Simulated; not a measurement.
**Sg¹⁰⁺ in [Xe] 4f14 5d10 5f10 6s1 6p6 6d1: an all-electron calculation**

Wanted: eigenvalues, radial structure and energy terms of the seaborgium ion Sg10+.

Program: a radial shooting solver on a logarithmic mesh, Libxc functionals. Level of theory: scalar-relativistic Kohn-Sham, XLYP, spin-unpolarised, spherical densities, finite nucleus. These are calculated values, not measurements, unless marked.

## (1) The system

| Item | Value |
| --- | --- |
| element | seaborgium (Z = 106) |
| charge | +10 |
| electrons | 96 |
| configuration | [Xe] 4f14 5d10 5f10 6s1 6p6 6d1 |
| nuclear rms radius | 5.9666 fm |

Outer shells as boxes (Hund's rule):

Sg¹⁰⁺
```
[Xe] core
4f [↑↓][↑↓][↑↓][↑↓][↑↓][↑↓][↑↓]
5d [↑↓][↑↓][↑↓][↑↓][↑↓]
5f [↑↓][↑↓][↑↓][↑ ][↑ ][↑ ][↑ ]
6s [↑ ]
6p [↑↓][↑↓][↑↓]
6d [↑ ][  ][  ][  ][  ]
```

In the logs a row gives level, spin channel, occupation and eigenvalue; Etot, Ekin, Encl (electron-nucleus), Eh (Hartree) and Exc are energies, all in hartree; err is the last residual, it the number of iterations.

## (2) The calculation

Settings of this run:

```text
Z 106
configuration [Xe] 4f14 5d10 5f10 6s1 6p6 6d1 7s0 7p0
relativity scalar-relativistic
functional xlyp
spin unpolarised
nucleus finite rms 5.9666 fm
c 137.035999084
```

What it wrote:

```text
1s      1   2.0000       -6096.74707547
2s      1   2.0000       -1213.81727576
2p      1   6.0000        -947.62482813
3s      1   2.0000        -324.89881561
3p      1   6.0000        -253.21838230
3d      1  10.0000        -204.40281064
4s      1   2.0000         -94.39163666
4p      1   6.0000         -71.12193680
4d      1  10.0000         -52.51682550
4f      1  14.0000         -34.46764787
5s      1   2.0000         -27.77378746
5p      1   6.0000         -20.10645404
5d      1  10.0000         -13.44460523
5f      1  10.0000          -7.20701516
6s      1   1.0000          -9.09169821
6p      1   6.0000          -6.86777250
6d      1   1.0000          -4.87756471
7s      1   0.0000          -4.28162490
7p      1   0.0000          -3.52012815
Etot -40425.31973969435
Ekin 51223.38531579128
Encl -105068.99830975229
Eh 14030.291251025254
Exc -609.9979967585928
err 1.4334800362396146e-08
it 14
```

## (3) Orbitals and density

From the orbitals of this run (lengths in bohr):

```tsv
level	occupation	energy (eV)	<r>	outermost maximum (interpolated)	90 % within	nodes
1s	2	-165901	0.01087	0.00608	0.0205	0
2s	2	-33030	0.04558	0.0381	0.0718	1
2p	6	-25786	0.04465	0.0343	0.0734	0
3s	2	-8840.9	0.1183	0.109	0.174	2
3p	6	-6890.4	0.1262	0.116	0.189	1
3d	10	-5562.1	0.1159	0.0958	0.179	0
4s	2	-2568.5	0.2530	0.242	0.361	3
4p	6	-1935.3	0.2795	0.267	0.403	2
4d	10	-1429.1	0.2885	0.269	0.425	1
4f	14	-937.91	0.2759	0.228	0.421	0
5s	2	-755.76	0.5041	0.487	0.709	4
5p	6	-547.12	0.5750	0.550	0.813	3
5d	10	-365.85	0.6497	0.606	0.935	2
6s	1	-247.40	1.014	0.966	1.42	5
5f	10	-196.11	0.7831	0.682	1.17	1
6p	6	-186.88	1.200	1.14	1.68	4
6d	1	-132.73	1.464	1.37	2.07	3
7s	0	-116.51	1.916	1.88	2.64	6
7p	0	-95.788	2.221	2.22	3.05	5
```

Radial density 4πr²ρ:

```tsv
r (bohr)	4πr²ρ (e/bohr)
0.000551	24.76
0.000870	41.80
0.00137	67.34
0.00217	101.4
0.00342	137.7
0.00535	160.6
0.00844	155.2
0.0133	138.4
0.0210	168.9
0.0331	217.9
0.0523	179.9
0.0825	202.5
0.130	176.1
0.205	157.2
0.324	106.1
0.511	62.98
0.800	36.56
1.26	12.71
1.99	1.214
```

Slater integrals of the outer shells (eV):

```tsv
integral	shells	value
F0	6d, 6d	16.681
F2	6d, 6d	9.177
F4	6d, 6d	6.347
F0	6d, 6p	18.147
F2	6d, 6p	9.536
G1	6d, 6p	11.058
G3	6d, 6p	7.114
F0	6d, 5f	20.042
F2	6d, 5f	7.101
F4	6d, 5f	3.812
```

X-ray form factor f at sin θ/λ (1/Å): 0.05: 95.43, 0.15: 91.21, 0.25: 84.13, 0.4: 72.05, 0.6: 58.56, 1: 41.88, 1.5: 30.31.

## (4) Results

| quantity | value |
| --- | --- |
| total energy | -40425.3197 hartree |
| exchange-correlation share of it | 1.51 % |
| −T/E | 1.2671 |
| highest occupied level | 6d, -132.73 eV |
| most extended occupied level | 6d, <r> = 1.46 bohr |
| radius at density 0.001 e/bohr³ | 2.64 bohr |
| maxima of the radial density | 5 |

6 principal shells are occupied and 5 maxima appear in the radial density; where shells overlap, one shows as a shoulder or not at all. −T/E is 1.267: with relativity the kinetic term as defined here no longer equals −E. This is not the tabulated ground configuration, so its levels and sizes aren't those of the ground state, and no measured value stands beside it.

The run behind this took 0.24 s on one thread (processor not recorded).
